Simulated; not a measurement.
# LaSI: the cost of one run

Computed with an electronic-structure code (DFT PBE+D3(BJ), scalar-relativistic, plane waves, PAW, unless a step's input says otherwise).

2 further runs of the same task are left out: 2 that didn't finish.

## Step 1: The system as given

Symmetry: P3m1, No. 156, trigonal system. The conventional cell has a = 4.230 Å, b = 4.230 Å, c = 32.000 Å, α = 90.00°, β = 90.00°, γ = 120.00°. La (site symmetry 3m) has 3 I at 3.12 Å and 3 S at 3.12 Å as nearest neighbours. S (site symmetry 3m) is surrounded by 3 La at 3.12 Å. I (site symmetry 3m) is surrounded by 3 La at 3.12 Å.

Structure file:

```cif
data_structure
_symmetry_space_group_name_H-M 'P 1'
_symmetry_Int_Tables_number 1
_cell_length_a 4.2299
_cell_length_b 4.2299
_cell_length_c 32.0000
_cell_angle_alpha 90.000
_cell_angle_beta 90.000
_cell_angle_gamma 120.000
_cell_volume 495.83
loop_
_atom_site_label
_atom_site_type_symbol
_atom_site_fract_x
_atom_site_fract_y
_atom_site_fract_z
_atom_site_occupancy
La1 La 0.00000 0.00000 0.50000 1
S1 S 0.33333 0.66667 0.56079 1
I1 I 0.33333 0.66667 0.43921 1
```

## Step 2: Probe: one point at the start

Along c the cell is not periodic, so the sheet has no images above or below.

File input.yaml:

```yaml
crystal:
  lattice:
    - [4.22985024, 0.0, 0.0]
    - [-2.11492512, 3.663157762, 0.0]
    - [0.0, 0.0, 32.0]
  atoms:
    - { symbol: La, position: [0.0, 0.0, 0.5] }
    - { symbol: S, position: [0.3333333333, 0.6666666667, 0.5607945599] }
    - { symbol: I, position: [0.3333333333, 0.6666666667, 0.4392054401] }
  periodic: [true, true, false]
basis:
  ecutwfc: 420
kpoints:
  mp_grid: { grid: [6, 6, 1] }
hamiltonian:
  xc: pbe
  dispersion: d3bj
scf:
  occupations: { method: gaussian, width: 0.1 }
output:
  forces: true
  stress: true
  eigenvalues: true
```

Launch:

```bash
> dft run input.yaml --threads 2 --pin off --max-ram 5632MiB --backend cpu --events-out ev --progress --plain --runs-dir out
```

What time and memory should one allow on 2 threads of Arm Neoverse V1, shared host?

About 5.4 s, with a peak of 0.6 GiB.
